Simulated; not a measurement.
# SmO: from a guess to a relaxed structure, part 2 of 2

Aim: relax a trial structure of SmO and see where it ends.

DFT PBE, scalar-relativistic, plane waves, PAW; 4f electrons in the core of a trivalent norm-conserving potential. Earlier steps stand in the parts before.

### Step 4. Full relaxation

The end of the coarse run is made exact in the group found at a tolerance of 0.06 Å and reduced to its primitive cell.

Input file input.yaml:

```yaml
crystal:
  lattice:
    - [3.0440818632, 0.0, 0.0]
    - [0.0, 3.0440818632, 0.0]
    - [0.0, 0.0, 3.0440818632]
  atoms:
    - { symbol: Sm, position: [0.5, 0.5, 0.5] }
    - { symbol: O, position: [0.0, 0.0, 0.0] }
basis:
  ecutwfc: 690
kpoints:
  mp_grid: { grid: [18, 18, 18] }
hamiltonian:
  xc: pbe
  pseudopotentials:
    kind: paw
    paw: { Sm: "pseudopotentials/pbe/nc/lanthanide_3plus/Sm.nc.paw" }
scf:
  occupations: { method: gaussian, width: 0.1 }
output:
  forces: true
  stress: true
  eigenvalues: true
  write_density: true
  write_potential: true
  elf: true
  volumetric_format: npy
relax:
  adjacent_minimum: "off"
  f_tol: 0.01
  max_steps: 80
  cell: { stress_tol: 0.05 }
```

Run with:

```
$ dft run input.yaml --threads 1 --pin off --max-ram 2560MiB --backend cpu --events-out ev --progress --plain --runs-dir out
```

The program printed:

```text
Warning: RAYON_NUM_THREADS=1 ignored (pool sized by the plan → 1); use --threads N
Sm: read from a norm-conserving record beside PAW files; such a site has no one-centre terms, and under a hybrid no exact exchange with its core (scaled_semilocal), whatever hamiltonian.pseudopotentials.frozen_core_exchange says
Engine: dft, x86_64-unknown-linux-gnu
Pseudopotentials: kind: paw
Pseudopotential: Sm, nc, valence charge 11, recommended cutoff 680.284656 eV (normal), <dir>
Pseudopotential: O, paw, valence charge 6, recommended cutoff 420 eV (normal), O.paw
Functional definition: PBE
  parameter kappa = 0.804
  parameter beta = 0.06672455060314922
  exchange = pbe_x(kappa = kappa, mu = beta*pi^2/3)
  correlation = pbe_c(beta = beta)
Crystal: 2 atoms, lattice volume = 28.208 Å³
Basis set: ecut = 690 eV, 1189 PW (Γ), exchange–correlation on 54×54×54 points (8 copies of the dense FFT grid, shifted against one another)
Bands: 13, of which v1, the nominal top of the filled ones, is band 9 counted from 1 (8 counted from 0)
Symmetry: 48 space group operations
Space group: Pm-3m (ITA 221), of the structure as read, at distance tolerance 3.0e-5 Å
k-points: 220 of 5832
Non-local potential: Sm, projectors of the file, l = 0: 2, l = 1: 2, l = 2: 2, l = 3: 1
Non-local potential: O, projectors of the file, l = 0: 2, l = 1: 2, l = 2: 1
PAW form: soft (Blöchl's): semilocal exchange-correlation on the pseudo side does not see the compensation charge
PAW one-centre angular grid: O, 110 points (default); XC on 64 Gauss nodes
Initial density: superposition of atomic densities (chi_scale 0.1, normalization cell, long waves kept (reshape's long-wave potential 0.00 eV rms))
Initial wavefunctions: pseudopotential atomic-orbital guess
Functional: x = pbe(κ = 0.804, μ = 0.2195149727645171), c = pbe(β = 0.06672455060314922)
SCF iter   1: F=—  HF=-1660.496108 eV  |F-HF|=—  |Δ(HF+E_count)|=         —  Δρ=1.32e-1  dr2=4.90e0  ethr=3.10e-3  ⟨swp⟩=7.5  Hψ=19497  notcnv=0
preconditioner: auto → none  [metal: Δε(μ)=0.045 eV  Ē_g=16.407 eV  σ=0.100 eV  W_gap=0.25  n_scr=6 (ndim 8)  ℏωp=27.1 eV  f_vac=0.000  D(μ)=0.96/eV (n_scr^D=6)  sad-step TF]
SCF iter   2: F=—  HF=-1659.890710 eV  |F-HF|=—  |Δ(HF+E_count)|=   6.05e-1  Δρ=7.36e-2  dr2=1.69e0  ethr=3.10e-3  ⟨swp⟩=2.1  Hψ=6828  notcnv=0  defer=71
SCF iter   3: F=—  HF=-1659.548293 eV  |F-HF|=—  |Δ(HF+E_count)|=   3.42e-1  Δρ=5.49e-3  dr2=9.66e-3  ethr=3.10e-3  ⟨swp⟩=3.1  Hψ=5522  notcnv=0  defer=82
SCF iter   4: F=—  HF=-1659.545223 eV  |F-HF|=—  |Δ(HF+E_count)|=   3.07e-3  Δρ=1.06e-3  dr2=3.19e-4  ethr=5.68e-5  ⟨swp⟩=2.7  Hψ=5877  notcnv=0  defer=78
SCF iter   5: F=—  HF=-1659.545123 eV  |F-HF|=—  |Δ(HF+E_count)|=   9.98e-5  Δρ=2.36e-4  dr2=2.07e-5  ethr=1.88e-6  ⟨swp⟩=2.8  Hψ=4629  notcnv=0  defer=78
SCF iter   6: F=—  HF=-1659.545130 eV  |F-HF|=—  |Δ(HF+E_count)|=   7.35e-6  Δρ=2.37e-5  dr2=9.73e-8  ethr=5.88e-10  ⟨swp⟩=13.3  Hψ=27090  notcnv=0
SCF iter   7: F=-1659.545130 eV  HF=-1659.545130 eV  |F-HF|=2.40e-10  |Δ(HF+E_count)|=   3.59e-8  Δρ=2.28e-6  dr2=9.96e-10  ethr=5.72e-10  ⟨swp⟩=6.5  Hψ=17799  notcnv=0
SCF 1 converged in 7 iterations: F = -1659.545130 eV  dr2 = 9.96e-10
relax step   1: F+E_penalty+E_count = -1659.54513027 eV  Δ(F+E_penalty+E_count) = +0.000e0 eV  max|allowed force component| = 1.249e-30 eV/Å  Δτ_max = 0.0000 Å  P = -0.483 GPa  Ω = 28.208 Å³  (7 SCF iters, dr2 threshold 1.00e-7 eV, accepted)
Crystal: 2 atoms, lattice volume = 27.983 Å³
Initial density: handed on by an earlier stage of this run
Initial wavefunctions: those handed on with the density
iter 1 solved again at ethr=3.65e-7 eV; its pass at ethr=3.10e-3 eV (dr2=6.21e-5 eV) is discarded
SCF iter   1: F=—  HF=-1659.545069 eV  |F-HF|=—  |Δ(HF+E_count)|=         —  Δρ=4.08e-4  dr2=5.03e-5  ethr=3.65e-7  ⟨swp⟩=3.0  Hψ=23166  notcnv=0
preconditioner: auto → none  [metal: Δε(μ)=0.007 eV  Ē_g=16.982 eV  σ=0.100 eV  W_gap=0.04  n_scr=6 (ndim 8)  ℏωp=27.2 eV  f_vac=0.000  D(μ)=1.20/eV (n_scr^D=6)]
SCF iter   2: F=—  HF=-1659.545069 eV  |F-HF|=—  |Δ(HF+E_count)|=   4.13e-8  Δρ=1.83e-4  dr2=6.91e-6  ethr=2.96e-7  ⟨swp⟩=1.2  Hψ=2934  notcnv=0
iter 3 did not close the SCF: its close was put off for the readings that it lacked (scf_convergence_deferred on its scf_iter line)
SCF iter   3: F=-1659.545069 eV  HF=-1659.545069 eV  |F-HF|=3.84e-8  |Δ(HF+E_count)|=   6.60e-8  Δρ=2.67e-5  dr2=1.26e-7  ethr=4.06e-8  ⟨swp⟩=2.4  Hψ=4172  notcnv=0
iter 4 did not close the SCF: its close was put off for the readings that it lacked (scf_convergence_deferred on its scf_iter line)
SCF iter   4: F=-1659.545069 eV  HF=-1659.545069 eV  |F-HF|=2.07e-9  |Δ(HF+E_count)|=   7.66e-8  Δρ=4.03e-6  dr2=1.98e-9  ethr=7.43e-10  ⟨swp⟩=2.5  Hψ=4685  notcnv=0
iter 5 did not close the SCF: its close was put off for the readings that it lacked (scf_convergence_deferred on its scf_iter line)
SCF iter   5: F=-1659.545069 eV  HF=-1659.545069 eV  |F-HF|=5.84e-11  |Δ(HF+E_count)|=   2.47e-9  Δρ=6.01e-7  dr2=8.23e-11  ethr=1.17e-11  ⟨swp⟩=2.6  Hψ=4929  notcnv=0
SCF iter   6: F=-1659.545069 eV  HF=-1659.545069 eV  |F-HF|=0.00e0  |Δ(HF+E_count)|=  9.55e-12  Δρ=5.50e-8  dr2=3.55e-13  ethr=1.00e-12  ⟨swp⟩=6.1  Hψ=17146  notcnv=0
SCF 2 converged in 6 iterations: F = -1659.545069 eV  dr2 = 3.55e-13
relax step   2: F+E_penalty+E_count = -1659.54506872 eV  Δ(F+E_penalty+E_count) = +6.155e-5 eV  max|allowed force component| = 5.522e-30 eV/Å  Δτ_max = 0.0000 Å  P = +0.588 GPa  Ω = 27.983 Å³  energy of the carried Pulay correction = +6.849e-6 eV  (6 SCF iters, dr2 threshold 2.00e-7 eV, rejected (line search))
Crystal: 2 atoms, lattice volume = 28.106 Å³
iter 1 solved again at ethr=1.07e-7 eV; its pass at ethr=3.10e-3 eV (dr2=1.82e-5 eV) is discarded
SCF iter   1: F=—  HF=-1659.545281 eV  |F-HF|=—  |Δ(HF+E_count)|=         —  Δρ=2.24e-4  dr2=1.52e-5  ethr=1.07e-7  ⟨swp⟩=3.0  Hψ=22836  notcnv=0
preconditioner: auto → none  [metal: Δε(μ)=0.038 eV  Ē_g=16.965 eV  σ=0.100 eV  W_gap=0.20  n_scr=6 (ndim 8)  ℏωp=27.1 eV  f_vac=0.000  D(μ)=1.21/eV (n_scr^D=6)]
SCF iter   2: F=—  HF=-1659.545290 eV  |F-HF|=—  |Δ(HF+E_count)|=   8.92e-6  Δρ=1.00e-4  dr2=2.09e-6  ethr=8.93e-8  ⟨swp⟩=1.2  Hψ=2923  notcnv=0
SCF iter   3: F=—  HF=-1659.545289 eV  |F-HF|=—  |Δ(HF+E_count)|=   1.11e-6  Δρ=1.45e-5  dr2=3.73e-8  ethr=1.23e-8  ⟨swp⟩=2.4  Hψ=4225  notcnv=0
SCF iter   4: F=—  HF=-1659.545289 eV  |F-HF|=—  |Δ(HF+E_count)|=   2.31e-8  Δρ=2.22e-6  dr2=6.22e-10  ethr=2.19e-10  ⟨swp⟩=2.4  Hψ=4660  notcnv=0
SCF iter   5: F=—  HF=-1659.545289 eV  |F-HF|=—  |Δ(HF+E_count)|=  7.45e-10  Δρ=3.26e-7  dr2=2.33e-11  ethr=3.66e-12  ⟨swp⟩=2.6  Hψ=4842  notcnv=0
SCF iter   6: F=-1659.545289 eV  HF=-1659.545289 eV  |F-HF|=2.27e-13  |Δ(HF+E_count)|=  2.50e-12  Δρ=3.20e-8  dr2=1.18e-13  ethr=1.00e-12  ⟨swp⟩=6.9  Hψ=14787  notcnv=0
SCF 3 converged in 6 iterations: F = -1659.545289 eV  dr2 = 1.18e-13
relax step   3: F+E_penalty+E_count = -1659.54528866 eV  Δ(F+E_penalty+E_count) = -1.584e-4 eV  max|allowed force component| = 1.315e-30 eV/Å  Δτ_max = 0.0000 Å  P = -0.004 GPa  Ω = 28.106 Å³  energy of the carried Pulay correction = +3.095e-6 eV  (6 SCF iters, accepted)
Initial wavefunctions: pseudopotential atomic-orbital guess (no wavefunctions were taken with the density)
iter 1 solved again at ethr=2.68e-8 eV; its pass at ethr=3.10e-3 eV (dr2=4.55e-6 eV) is discarded
SCF iter   1: F=—  HF=-1659.545275 eV  |F-HF|=—  |Δ(HF+E_count)|=         —  Δρ=1.76e-6  dr2=9.18e-11  ethr=2.68e-8  ⟨swp⟩=5.9  Hψ=31046  notcnv=0
eigensolver tolerance schedule: the retry pair's looser diagonalisation over-reported the residual by 49542.08 of it (diagonalisation noise at 0.75 of the residual, at the tolerance the schedule requests for it); recorded, not acted on — ethr = c·dr2/N_el stays at c = 1.0e-1
preconditioner: auto → none  [metal: Δε(μ)=0.038 eV  Ē_g=16.963 eV  σ=0.100 eV  W_gap=0.20  n_scr=6 (ndim 8)  ℏωp=27.1 eV  f_vac=0.000  D(μ)=1.21/eV (n_scr^D=6)]
SCF iter   2: F=—  HF=-1659.545286 eV  |F-HF|=—  |Δ(HF+E_count)|=   1.04e-5  Δρ=9.16e-7  dr2=2.85e-11  ethr=1.00e-12  ⟨swp⟩=4.2  Hψ=7934  notcnv=0
iter 3 did not close the SCF: its close was put off for the readings that it lacked (scf_convergence_deferred on its scf_iter line)
SCF iter   3: F=-1659.545286 eV  HF=-1659.545286 eV  |F-HF|=3.64e-11  |Δ(HF+E_count)|=  5.89e-11  Δρ=5.61e-7  dr2=9.24e-12  ethr=1.00e-12  ⟨swp⟩=1.0  Hψ=2865  notcnv=0
iter 4 did not close the SCF: its close was put off for the readings that it lacked (scf_convergence_deferred on its scf_iter line)
SCF iter   4: F=-1659.545286 eV  HF=-1659.545286 eV  |F-HF|=0.00e0  |Δ(HF+E_count)|=  3.82e-11  Δρ=1.98e-8  dr2=5.71e-14  ethr=1.00e-12  ⟨swp⟩=1.1  Hψ=2892  notcnv=0
iter 5 did not close the SCF: its close was put off for the readings that it lacked (scf_convergence_deferred on its scf_iter line)
SCF iter   5: F=-1659.545286 eV  HF=-1659.545286 eV  |F-HF|=2.27e-13  |Δ(HF+E_count)|=  4.55e-13  Δρ=1.20e-8  dr2=8.90e-15  ethr=1.00e-12  ⟨swp⟩=1.0  Hψ=2870  notcnv=0
iter 6 did not close the SCF: its close was put off for the readings that it lacked (scf_convergence_deferred on its scf_iter line)
SCF iter   6: F=-1659.545286 eV  HF=-1659.545286 eV  |F-HF|=2.27e-13  |Δ(HF+E_count)|=  4.55e-13  Δρ=6.31e-9  dr2=3.73e-15  ethr=1.00e-12  ⟨swp⟩=1.1  Hψ=2901  notcnv=0
SCF iter   7: F=-1659.545286 eV  HF=-1659.545286 eV  |F-HF|=0.00e0  |Δ(HF+E_count)|=  4.55e-13  Δρ=3.02e-9  dr2=9.30e-16  ethr=1.00e-12  ⟨swp⟩=3.7  Hψ=11745  notcnv=0
SCF 4 converged in 7 iterations: F = -1659.545286 eV  dr2 = 9.30e-16
relax step   4: F+E_penalty+E_count = -1659.54528575 eV  Δ(F+E_penalty+E_count) = +2.908e-6 eV  max|allowed force component| = 1.019e-30 eV/Å  Δτ_max = 0.0000 Å  P = -0.004 GPa  Ω = 28.106 Å³  stress off target by 4.23e-3 GPa  SCF on the basis re-selected at this cell (its energy is not comparable with the rows above)  (7 SCF iters)
basis re-selected at this cell: Δ(F+E_penalty+E_count) = +2.908e-6 eV, ΔP = -0.001 GPa vs the last step (what re-selecting the basis moved, of the pressure what is left beyond the Pulay correction that the steps carried, after the strain that the cell walked since its last selection, with what the two solves' SCF thresholds leave and, on support functions, any second-order correction that the steps lacked; it is no measure of the basis error at this ecutwfc). This SCF's stress stands 4.23e-3 GPa from its target on what of the cell is left free (relax.cell.stress_tol is 5.00e-2 GPa) and its largest allowed force component is 1.02e-30 eV/Å (relax.f_tol is 1.00e-2 eV/Å): within both
SCF converged after 7 iterations
Free energy (F): -1659.545286 eV
Harris-Foulkes:  -1659.545286 eV  (|F-HF|=0.00e0)
Internal energy: -1659.539250 eV  (E = F + TS)
E sigma→0 (E₀):  -1659.542268 eV
Entropy (-TS):   -0.006036 eV (-3.018 meV/atom)
Fermi energy:    16.396402 eV
--- Per-component energies (eV) ---
  E_band       = -1.457404
  E_kinetic    = 439.735019
  E_local      = -535.461456  (includes V_loc(G=0)·N_el)
  E_nonlocal   = 81.017876
  E_hartree    = 166.780646
  E_xc         = -348.444367
  E_vxc        = -285.151641  (∫ρ·V_xc dr)
  E_paw        = -157.638511  (= ΣΔE_a)
  E_vpaw       = -35.158780  (= ΣTr[D̂ρ^β])
  E_aug_tail   = 0.000286  (compensation charges beyond the density's cutoff)
  E_ewald      = -1305.528743
  E_smearing   = -0.006036  (= −TS)
  E_closure    = -0.000000  (closes the sum)
  Σ components = -1659.545286   (vs F -1659.545286, Δ=0.00e0)
--- Forces (eV/Å), atoms counted from 1 ---
  atom   1  Sm    -0.00000000     0.00000000     0.00000000
  atom   2  O     -0.00000000    -0.00000000     0.00000000
  max |Σ_I F_I| component: 2.17e-30 eV/Å
--- Stress (GPa, compression-positive) ---
       -0.004227      -0.000000       0.000000
       -0.000000      -0.004227       0.000000
        0.000000       0.000000      -0.004227
  P = ⅓ Tr σ = -0.0042 GPa (-0.042 kbar)
--- Band table (eV; the first three rows and the last of 220) ---
  k-point 0: bands = ["-25.5128", "-3.9558", "-3.9558", "-3.9558", "-3.2569", "12.6017", "12.6017", "12.6017", "14.1341", "14.1341", "17.6878", "22.9483", "22.9483"]
  k-point 1: bands = ["-25.5055", "-4.1779", "-3.9484", "-3.9484", "-3.0792", "12.4158", "12.5765", "12.5765", "14.1621", "14.3491", "17.8498", "22.8874", "22.8874"]
  k-point 2: bands = ["-25.4845", "-4.6001", "-3.9269", "-3.9269", "-2.7817", "11.9809", "12.5033", "12.5033", "14.2442", "14.9028", "18.2922", "22.7237", "22.7237"]
  k-point 219: bands = ["-24.8106", "-5.3613", "-5.3613", "-5.3613", "-2.4330", "9.0983", "9.0983", "9.0983", "20.7871", "20.7871", "20.7871", "26.2955", "26.2955"]
--- Relaxed structure (3 steps of the walk, 2 accepted, 1 SCFs on fresh bases) ---
  F+E_penalty+E_count = -1659.54528575 eV   max|allowed force component| = 1.019e-30 eV/Å   (the final SCF, on the basis selected at the relaxed cell)
  cell:  # Å, volume = 28.1058 Å³
    - [3.0404104939853642, 1.2839532962581572e-34, 0.0]
    - [1.2839532962581572e-34, 3.0404104939853642, 0.0]
    - [0.0, 0.0, 3.0404104939853642]
  atoms:
    - { symbol: Sm, position: [0.5, 0.5, 0.5] }
    - { symbol: O, position: [3.746218600180965e-50, -2.3975799041158176e-48, 0.0] }
```

Wall time 74 s (1 thread of AMD EPYC (Zen 3), shared host); peak memory 0.45 GiB.

Relaxation path:

| step | energy from step 1 (eV/cell) | largest force component (eV/Å) | pressure (GPa) | volume (Å³) |
| --- | --- | --- | --- | --- |
| 1 | 0.0000 | 0.0000 | -0.48 | 28.21 |
| 2 | 0.0001 | 0.0000 | 0.59 | 27.98 |
| 3 | -0.0002 | 0.0000 | 0.00 | 28.11 |
| 4 | -0.0002 | 0.0000 | 0.00 | 28.11 |

Step 1 is the start. Step 4 repeats the geometry before it on a plane-wave basis chosen anew for that cell, so its energy need not be comparable with the rows above. Step 2 was tried and not accepted.

|  | before | after | change |
| --- | --- | --- | --- |
| a (Å) | 3.044 | 3.040 | -0.1 % |
| b (Å) | 3.044 | 3.040 | -0.1 % |
| c (Å) | 3.044 | 3.040 | -0.1 % |
| volume (Å³/atom) | 14.10 | 14.05 | -0.4 % |
| shortest distance (Å) | 2.636 | 2.633 | -0.1 % |
| space group (0.01 Å) | Pm-3m | Pm-3m | same |

Forces and stress were held to the start's 48 operations: a distortion of lower symmetry was not tested.

Density in a lattice plane of the grid's cell (edges 3.04 and 3.04 Å, at 0.500 of the third edge), which holds Sm.

Values in e/Å³, 12 rows by 12 columns:
```
0.10 0.11 0.11 0.14 0.21 0.30 0.34 0.30 0.21 0.14 0.11 0.11
0.11 0.11 0.14 0.24 0.44 0.69 0.82 0.69 0.44 0.24 0.14 0.11
0.12 0.14 0.24 0.49 1.04 1.65 1.95 1.65 1.04 0.49 0.24 0.14
0.16 0.21 0.44 1.04 1.94 2.27 2.21 2.27 1.94 1.04 0.44 0.21
0.20 0.30 0.69 1.65 2.27 1.47 0.83 1.47 2.27 1.65 0.69 0.30
0.23 0.34 0.82 1.95 2.21 0.83 0.14 0.83 2.21 1.95 0.82 0.34
0.20 0.30 0.69 1.65 2.27 1.47 0.83 1.47 2.27 1.65 0.69 0.30
0.16 0.21 0.44 1.04 1.94 2.27 2.21 2.27 1.94 1.04 0.44 0.21
0.12 0.14 0.24 0.49 1.04 1.65 1.95 1.65 1.04 0.49 0.24 0.14
0.11 0.11 0.14 0.24 0.44 0.69 0.82 0.69 0.44 0.24 0.14 0.11
0.10 0.11 0.11 0.14 0.21 0.30 0.34 0.30 0.21 0.14 0.11 0.11
0.10 0.10 0.11 0.12 0.16 0.20 0.23 0.20 0.16 0.12 0.11 0.10
```
Columns run along the first of these edges and rows up along the second, over one cell in 12 and 12 even steps from the bottom left corner. Atoms in the plane (fractional): Sm at (0.50, 0.50).

ELF in the same plane.

Values, 12 rows by 12 columns:
```
0.07 0.06 0.06 0.08 0.18 0.32 0.39 0.32 0.18 0.08 0.06 0.06
0.07 0.06 0.07 0.16 0.42 0.64 0.72 0.64 0.42 0.16 0.07 0.06
0.08 0.08 0.16 0.44 0.74 0.86 0.88 0.86 0.74 0.44 0.16 0.08
0.14 0.18 0.42 0.74 0.84 0.79 0.72 0.79 0.84 0.74 0.42 0.18
0.20 0.32 0.64 0.86 0.79 0.39 0.16 0.39 0.79 0.86 0.64 0.32
0.24 0.39 0.72 0.88 0.72 0.16 0.04 0.16 0.72 0.88 0.72 0.39
0.20 0.32 0.64 0.86 0.79 0.39 0.16 0.39 0.79 0.86 0.64 0.32
0.14 0.18 0.42 0.74 0.84 0.79 0.72 0.79 0.84 0.74 0.42 0.18
0.08 0.08 0.16 0.44 0.74 0.86 0.88 0.86 0.74 0.44 0.16 0.08
0.07 0.06 0.07 0.16 0.42 0.64 0.72 0.64 0.42 0.16 0.07 0.06
0.07 0.06 0.06 0.08 0.18 0.32 0.39 0.32 0.18 0.08 0.06 0.06
0.07 0.07 0.07 0.08 0.14 0.20 0.24 0.20 0.14 0.08 0.07 0.07
```
Columns run along the first of these edges and rows up along the second, over one cell in 12 and 12 even steps from the bottom left corner. Atoms in the plane (fractional): Sm at (0.50, 0.50).

Both are smooth fields of the valence electrons: close to the nuclei they are not physical.

The highest ELF values outside the cores: 0.82 in the shell around O, 0.6 Å from O.

### Step 5. Changed: dr2_threshold 1.0e-09, ecutwfc left out

Input file input.yaml:

```yaml
crystal:
  lattice:
    - [3.040410494, 0.0, 0.0]
    - [0.0, 3.040410494, 0.0]
    - [0.0, 0.0, 3.040410494]
  atoms:
    - { symbol: Sm, position: [0.5, 0.5, 0.5] }
    - { symbol: O, position: [0.0, 0.0, 0.0] }
kpoints:
  mp_grid: { grid: [18, 18, 18] }
hamiltonian:
  xc: pbe
  pseudopotentials:
    kind: paw
    paw: { Sm: "pseudopotentials/pbe/nc/lanthanide_3plus/Sm.nc.paw" }
scf:
  occupations: { method: gaussian, width: 0.1 }
  convergence: { dr2_threshold: 1.0e-09 }
output:
  forces: true
  eigenvalues: true
  stress: true
```

Run with:

```
$ dft run input.yaml --threads 1 --pin off --max-ram 2560MiB --backend cpu --events-out ev --progress --plain --runs-dir out
```

The program printed (excerpt; [...] marks lines left out):

```text
Warning: output.stress: scf.convergence.dr2_threshold = 1e-9 eV is looser than the 2e-10 eV advised for a printed stress (1e-10 eV for each atom of the cell: 2). What an SCF threshold leaves in a stress goes as its square root, and in the free energy as the threshold itself, and one [...]
Warning: RAYON_NUM_THREADS=1 ignored (pool sized by the plan → 1); use --threads N
Sm: read from a norm-conserving record beside PAW files; such a site has no one-centre terms, and under a hybrid no exact exchange with its core (scaled_semilocal), whatever hamiltonian.pseudopotentials.frozen_core_exchange says
[...]
Pseudopotentials: kind: paw
Pseudopotential: Sm, nc, valence charge 11, recommended cutoff 680.284656 eV (normal), <dir>
Pseudopotential: O, paw, valence charge 6, recommended cutoff 420 eV (normal), O.paw
Functional definition: PBE
[...]
Crystal: 2 atoms, lattice volume = 28.106 Å³
Basis set: ecut = 680.284656 eV, 1141 PW (Γ), exchange–correlation on 54×54×54 points (8 copies of the dense FFT grid, shifted against one another)
[...]
Symmetry: 48 space group operations
Space group: Pm-3m (ITA 221), of the structure as read, at distance tolerance 3.0e-5 Å
k-points: 220 of 5832
[...]
SCF iter   1: F=—  HF=-1660.490050 eV  |F-HF|=—  |Δ(HF+E_count)|=         —  Δρ=1.32e-1  dr2=4.85e0  ethr=3.10e-3  ⟨swp⟩=7.4  Hψ=19401  notcnv=0
[...]
SCF iter   8: F=-1659.545259 eV  HF=-1659.545259 eV  |F-HF|=6.82e-13  |Δ(HF+E_count)|=  3.04e-10  Δρ=1.53e-7  dr2=6.29e-12  ethr=5.25e-12  ⟨swp⟩=2.6  Hψ=10231  notcnv=0
[...]
SCF converged after 8 iterations
Free energy (F): -1659.545259 eV
[...]
E sigma→0 (E₀):  -1659.542241 eV
Entropy (-TS):   -0.006036 eV (-3.018 meV/atom)
Fermi energy:    16.396409 eV
[...]
--- Forces (eV/Å), atoms counted from 1 ---
  atom   1  Sm     0.00000000    -0.00000000    -0.00000000
  atom   2  O     -0.00000000     0.00000000    -0.00000000
[...]
--- Stress (GPa, compression-positive) ---
       -0.004202       0.000000       0.000000
        0.000000      -0.004202       0.000000
        0.000000       0.000000      -0.004202
  P = ⅓ Tr σ = -0.0042 GPa (-0.042 kbar)
--- Band table (eV; the first three rows and the last of 220) ---
  k-point 0: bands = ["-25.5128", "-3.9558", "-3.9558", "-3.9558", "-3.2569", "12.6017", "12.6017", "12.6017", "14.1342", "14.1342", "17.6878", "22.9483", "22.9483"]
[...]
```

Run time: 18 s. Hardware: 1 thread of AMD EPYC (Zen 3), shared host; peak memory 0.41 GiB.

```tsv
run	ending	energy change	pressure (GPa)	gap (eV)	force (eV/Å)	cycles	time
step 4	converged	0	0.0	0.00	0.00	-	74 s
variant	converged	0.0 meV/atom	0.0	0.00	0.00	8	18 s
```

Changing the convergence setting and cutoff hardly moves the energy: 0.0 meV/atom.

### Step 6. Results

What follows sums up all 2 parts. Changes of volume or cell count from the first structure of part 1.

| quantity | value |
| --- | --- |
| symmetry at the end (tolerance 0.05 Å) | space group Pm-3m (No. 221) |
| conventional cell | a = 3.040 Å, b = 3.040 Å, c = 3.040 Å, α = 90.00°, β = 90.00°, γ = 90.00° |
| volume | 14.05 Å³/atom |
| energy over the elements (uncorrected; H, N, O, F and Cl as molecules) | -2.17 eV/atom |
| gap on the mesh | none (metal) |

**Reading.** The space group Pm-3m (No. 221) is kept, and the volume per atom shrinks by 9.2 % from the first guess. It lies below the elements, which doesn't yet make it stable: competing phases were not computed in this session. No finished test with a distortion of lower symmetry is shown, so the end may be a saddle point. Spin-orbit coupling is left out for Sm. Spin polarisation is off in the runs that give these values; a magnetic solution could lie lower. The lanthanide's 4f electrons sit in the core of its potential, so it is trivalent by construction and shows no f bands or moments.

